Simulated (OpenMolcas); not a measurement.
# C3H7Br (1-bromopropane) at 6 levels

Wanted: a comparison of 6 runs (B3LYP/6-31G*, B2PLYP/def2-SVP, BHLYP/def2-SVP, M06-L/def2-SVP, r2SCAN/def2-SVP, revPBE/def2-SVP) of C3H7Br (1-bromopropane). 

The calculation is run with OpenMolcas 26.06.

**1. The system as given**

The species is C3H7Br (11 atoms), meant as a singlet with charge 0. As SMILES, `CCCBr`. Geometry: relaxed at PBE0-D4/def2-TZVP. This is one conformer, not always the lowest.

Bond lengths: C1–C2 1.517 Å, C2–C3 1.510 Å, C3–Br4 1.953 Å, C1–H5 1.092 Å, C1–H6 1.092 Å, C1–H7 1.093 Å, C2–H8 1.094 Å, C2–H9 1.098 Å, C3–H10 1.089 Å, C3–H11 1.088 Å. Some angles: C1–C2–C3 114.2°, C2–C3–Br4 112.5°, C1–C2–H8 110.4°, C1–C2–H9 109.7°, C3–C2–H8 109.3°, C3–C2–H9 106.4°, C2–C1–H5 111.0°, C2–C1–H6 110.9°, C2–C1–H7 111.1°, C2–C3–H10 112.1°.

**2. Energy and gradient at B3LYP/6-31G(d) (spherical functions) (run 1)**

File mol.input:

```
&GATEWAY
  BasLib=$CurrDir
  Coord
  11
  bohr
  C     -1.04955389     2.22288484     0.32994618
  C     -0.43973927    -0.48792729     1.03613683
  C      1.41956226    -1.76387036    -0.71148189
  Br     0.08050233    -2.20190888    -4.12262651
  H     -1.92846551     2.32228443    -1.53370172
  H     -2.34855163     3.06419091     1.69395050
  H      0.66027031     3.38242079     0.28534864
  H     -2.16940559    -1.61533789     1.13156800
  H      0.40175577    -0.54461907     2.93096522
  H      3.14544913    -0.66575051    -0.94391820
  H      1.89841886    -3.66115539    -0.08069131
  Basis=6-31Gs
  Group=NoSym

&SEWARD
  GridInput
  Grid=UltraFine
  End of Grid

&SCF
  KSDFT=B3LYP
  Thresholds=1e-10 1e-07 1e-07 1e-05
  PrOrbitals=1 1

&ALASKA
```

The basis set 6-31G* is read from a file made from the Basis Set Exchange's data (not shown).

Launch:

```bash
$ export MOLCAS_MEM=1860
$ pymolcas mol.input > mol.log
```

Standard output:

```text
--- Start Module: gateway ---
[...]
--- Stop Module: gateway /rc=_RC_ALL_IS_WELL_ ---
[...]
      Basis functions           88
[...]
--- Start Module: scf ---
[...]
       Convergence after  13 Iterations
[...]
::    Total KS-DFT energy                           -2692.4148987526
[...]
      Total spin, S                                     0.0000000000
[...]
      Total electronic charge=   60.000000
      Total            charge=   -0.000000
[...]
      Dipole Moment (debye):
      Origin of the operator (angstrom)=    0.0224   -0.7454   -1.3622
                   X=  5.5792E-01               Y=  4.2381E-01               Z=  2.1202E+00           Total=  2.2330E+00
      Quadrupole Moment (debye*angstrom):
[...]
--- Stop Module: scf /rc=_RC_ALL_IS_WELL_ ---
[...]
--- Start Module: alaska ---
[...]
 *              Molecular gradients               *
 **************************************************
  Irreducible representation: a
 ------------------------------------------------------------------------------------------
                              X                       Y                       Z
 ------------------------------------------------------------------------------------------
  C1                1.55288766908956E-03   -4.54524343730345E-03    7.84557215857795E-04
  C2                2.00770702597386E-03    1.84082636596394E-03   -4.55259856984203E-03
  C3               -6.30310565428971E-03    1.93846531183967E-03   -3.86087619117248E-03
  BR4               3.75713401446376E-03    2.32606829032633E-03    1.18404874195832E-02
  H5                1.03892982170573E-03   -6.26413045716756E-04    1.55121890184606E-03
  H6                1.50190080544776E-03   -1.20372076557906E-03   -1.58613206277014E-03
  H7               -1.85682500101247E-03   -1.63964585933885E-03    1.81200279755767E-05
  H8                1.77343425368415E-03    1.04598113148091E-03   -4.27256188782144E-04
[...]
--- Stop Module: alaska /rc=_RC_ALL_IS_WELL_ ---
[...]
```

Wall time 42 s (1 thread of Arm Neoverse V2, shared host); peak memory 0.48 GiB.

**3. A single-point energy at B2PLYP/def2-SVP (run 2)**

File coord.xyz:

```xyz
11

C     -0.555400     1.176300     0.174600
C     -0.232700    -0.258200     0.548300
C      0.751200    -0.933400    -0.376500
Br     0.042600    -1.165200    -2.181600
H     -1.020500     1.228900    -0.811600
H     -1.242800     1.621500     0.896400
H      0.349400     1.789900     0.151000
H     -1.148000    -0.854800     0.598800
H      0.212600    -0.288200     1.551000
H      1.664500    -0.352300    -0.499500
H      1.004600    -1.937400    -0.042700
```

File calc.inp:

```
* C3H7Br Kohn-Sham DFT
&GATEWAY
BasLib=$CurrDir
Coord=coord.xyz
Basis=def2-SVP
Group=NoSym
&SEWARD
GridInput
Grid=UltraFine
End of Grid
&SCF
KSDFT=B2PLYP_SCF
Thresholds=1e-10 1e-07 1e-07 1e-05
PrOrbitals=1
&MBPT2
Frozen=12
```

The basis set def2-SVP is read from a file made from the Basis Set Exchange's data (not shown).

Launch:

```bash
$ export MOLCAS_MEM=1860
$ pymolcas calc.inp > calc.log
```

Standard output:

```text
--- Start Module: gateway ---
[...]
--- Stop Module: gateway /rc=_RC_ALL_IS_WELL_ ---
[...]
      Basis functions          109
[...]
--- Start Module: scf ---
[...]
       Convergence after  14 Iterations
[...]
::    Total KS-DFT energy                           -2691.5307454850
[...]
      Total spin, S                                     0.0000000000
[...]
      Total electronic charge=   60.000000
      Total            charge=   -0.000000
[...]
      Dipole Moment (debye):
      Origin of the operator (angstrom)=    0.0224   -0.7454   -1.3622
                   X=  5.4465E-01               Y=  3.6111E-01               Z=  1.9573E+00           Total=  2.0635E+00
      Quadrupole Moment (debye*angstrom):
[...]
--- Stop Module: scf /rc=_RC_ALL_IS_WELL_ ---
[...]
--- Start Module: mbpt2 ---
[...]
 ###    WARNING: MP2 implementation intended for RHF references only         ###
 ###############################################################################
MBPT2 WARNING: Reference function according to RunFile:KS-DFT
I'll assume you know what you're doing and continue
WARNING!
Default frozen orbitals as non valence orbitals is overwritten by user input.
Default values:  17
[...]
       Reference weight ( Cref**2 )         =        0.76211
::    Total MBPT2 energy                            -2692.3335559824
[...]
      Total MBPT2 calculations                           0.62      0.71
--- Stop Module: mbpt2 /rc=_RC_ALL_IS_WELL_ ---
[...]
```

Wall time 42 s (1 thread of Arm Neoverse V2, shared host); peak memory 0.64 GiB.

Run 3 isn't shown in full; the table further down has it.

**4. Energy and gradient at M06-L/def2-SVP (run 4)**

File geom.xyz:

```xyz
11

C     -0.555400     1.176300     0.174600
C     -0.232700    -0.258200     0.548300
C      0.751200    -0.933400    -0.376500
Br     0.042600    -1.165200    -2.181600
H     -1.020500     1.228900    -0.811600
H     -1.242800     1.621500     0.896400
H      0.349400     1.789900     0.151000
H     -1.148000    -0.854800     0.598800
H      0.212600    -0.288200     1.551000
H      1.664500    -0.352300    -0.499500
H      1.004600    -1.937400    -0.042700
```

File mol.inp:

```
&gateway
baslib
$CurrDir
coord
geom.xyz
basis
def2-SVP
group
NoSym
&seward
gridinput
Grid=UltraFine
End of Grid
&scf
ksdft
M06L
thresholds
1e-10 1e-07 1e-07 1e-05
prorbitals
0
&alaska
```

The basis set def2-SVP is read from a file made from the Basis Set Exchange's data (not shown).

Launch:

```bash
$ export MOLCAS_MEM=1860
$ pymolcas mol.inp > mol.log
```

Standard output:

```text
--- Start Module: gateway ---
[...]
--- Stop Module: gateway /rc=_RC_ALL_IS_WELL_ ---
[...]
      Basis functions          109
[...]
--- Start Module: scf ---
[...]
       Convergence after  17 Iterations
[...]
::    Total KS-DFT energy                           -2692.1837469202
[...]
      Total spin, S                                     0.0000000000
[...]
      Total electronic charge=   60.000000
      Total            charge=   -0.000000
[...]
      Dipole Moment (debye):
      Origin of the operator (angstrom)=    0.0224   -0.7454   -1.3622
                   X=  4.7334E-01               Y=  3.9326E-01               Z=  1.8903E+00           Total=  1.9879E+00
      Quadrupole Moment (debye*angstrom):
[...]
--- Stop Module: scf /rc=_RC_ALL_IS_WELL_ ---
[...]
--- Start Module: alaska ---
[...]
 *              Molecular gradients               *
 **************************************************
  Irreducible representation: a
 ------------------------------------------------------------------------------------------
                              X                       Y                       Z
 ------------------------------------------------------------------------------------------
  C1               -1.29473758638432E-03    7.11184433936385E-03   -3.06296502911119E-03
  C2               -3.81731164917332E-03   -5.33438518777030E-03    5.10406670976504E-03
  C3                7.74308287243031E-03   -1.88750629958562E-03    1.14978512209696E-03
  BR4               6.90801880756098E-04    2.66805131337478E-04    2.62399560932991E-03
  H5                2.11975479315329E-03   -9.95899906087283E-04    4.18937427027011E-03
  H6                2.56769880561425E-03   -2.47382681523423E-03   -2.06854122375999E-03
  H7               -3.01836379872178E-03   -2.91892773328595E-03    3.74582233868270E-04
  H8                4.07531566516095E-03    3.01410416924552E-03   -1.30640362807877E-03
[...]
--- Stop Module: alaska /rc=_RC_ALL_IS_WELL_ ---
[...]
```

Wall time 89 s (1 thread of Arm Neoverse V2, shared host); peak memory 0.64 GiB.

Run 5 isn't shown in full; the table further down has it.

**5. Energy and gradient at revPBE/def2-SVP (run 6)**

File test.input:

```
>>> EXPORT MOLCAS_PRINT=2

&GATEWAY
 BASLIB = $CurrDir
 COORD
 11
 angstrom
 C       -0.555400       1.176300       0.174600
 C       -0.232700      -0.258200       0.548300
 C        0.751200      -0.933400      -0.376500
 Br       0.042600      -1.165200      -2.181600
 H       -1.020500       1.228900      -0.811600
 H       -1.242800       1.621500       0.896400
 H        0.349400       1.789900       0.151000
 H       -1.148000      -0.854800       0.598800
 H        0.212600      -0.288200       1.551000
 H        1.664500      -0.352300      -0.499500
 H        1.004600      -1.937400      -0.042700
 BASIS = def2-SVP
 GROUP = NoSym

&SEWARD
 GRIDINPUT
 Grid=UltraFine
 End of Grid

&SCF
 KSDFT = revPBE
 THRESHOLDS = 1e-10 1e-07 1e-07 1e-05
 PRORBITALS = 1 2

&ALASKA
```

The basis set def2-SVP is read from a file made from the Basis Set Exchange's data (not shown).

Launch:

```bash
$ export MOLCAS_MEM=1860
$ pymolcas test.input > test.log
```

Standard output:

```text
--- Start Module: gateway ---
[...]
--- Stop Module: gateway /rc=_RC_ALL_IS_WELL_ ---
[...]
      Basis functions          109
[...]
--- Start Module: scf ---
[...]
       Convergence after  15 Iterations
[...]
::    Total KS-DFT energy                           -2692.0351549668
[...]
      Total spin, S                                     0.0000000000
[...]
      Total electronic charge=   60.000000
      Total            charge=   -0.000000
[...]
      Dipole Moment (debye):
      Origin of the operator (angstrom)=    0.0224   -0.7454   -1.3622
                   X=  4.7723E-01               Y=  3.4525E-01               Z=  1.8133E+00           Total=  1.9065E+00
      Quadrupole Moment (debye*angstrom):
[...]
--- Stop Module: scf /rc=_RC_ALL_IS_WELL_ ---
[...]
--- Start Module: alaska ---
[...]
 *              Molecular gradients               *
 **************************************************
  Irreducible representation: a
 ------------------------------------------------------------------------------------------
                              X                       Y                       Z
 ------------------------------------------------------------------------------------------
  C1                4.30303494312501E-04    1.33424644302060E-03   -2.15854553469619E-03
  C2               -1.45284470175033E-03   -3.05891182200116E-03    1.55369122554916E-03
  C3                3.82546460744582E-03    2.44439613756975E-04    1.33496903321451E-03
  BR4               2.87543532948753E-03    2.47069092454666E-03    1.11660331327492E-02
  H5                4.83868239627760E-03   -1.16892835284377E-03    9.90470753324146E-03
  H6                7.14970484768029E-03   -5.26157098414082E-03   -7.14568933321802E-03
  H7               -8.75727733260367E-03   -6.88729727222226E-03    2.83062261161315E-04
  H8                9.33563860498055E-03    6.42273634952684E-03   -1.32437741893732E-03
[...]
--- Stop Module: alaska /rc=_RC_ALL_IS_WELL_ ---
[...]
```

Wall time 57 s (1 thread of Arm Neoverse V2, shared host); peak memory 0.64 GiB.

**6. Overview of the runs**

```
run                               level      task  frozen core orbitals   energy (Eh)  dipole moment (D)  HOMO energy (eV)  LUMO energy (eV)  wall time
  1  B3LYP/6-31G* (spherical functions)  gradient                     –  -2692.414899               2.23             -7.40              0.17       42 s
  2                     B2PLYP/def2-SVP    energy                    12  -2691.747504               2.06             -8.72              1.97       42 s
  3                      BHLYP/def2-SVP  gradient                     –  -2692.205407               2.05             -8.79              1.63       65 s
  4                      M06-L/def2-SVP  gradient                     –  -2692.183747               1.99             -6.64             -0.25       89 s
  5                     r2SCAN/def2-SVP  gradient                     –  -2692.208226               2.08             -6.65             -0.35       82 s
  6                     revPBE/def2-SVP  gradient                     –  -2692.035155               1.91             -6.25             -0.48       57 s
```

**7. Results**

| quantity | value |
| --- | --- |
| run 6: total energy | -2692.03515 Eh |
| run 6: dipole moment | 1.91 D |
| run 6: HOMO energy | -6.25 eV |
| run 6: LUMO energy | -0.48 eV |
| run 6: HOMO–LUMO gap | 5.77 eV |
| run 6: largest force on an atom | 0.629 eV/Å |

In words: The dipole moment (its size) runs from 1.91 D (revPBE/def2-SVP) to 2.23 D (B3LYP/6-31G*). The two ends differ in method and basis. The HOMO–LUMO gap runs from 5.77 eV (revPBE/def2-SVP) to 10.70 eV (B2PLYP/def2-SVP). A double hybrid's value is that of its SCF part. For B2PLYP the log adds the whole second-order term; the table takes 0.27 of it, as the functional is defined. Totals of different functionals can't be ranked against each other. All runs together took 6.3 min, the longest 89 s.
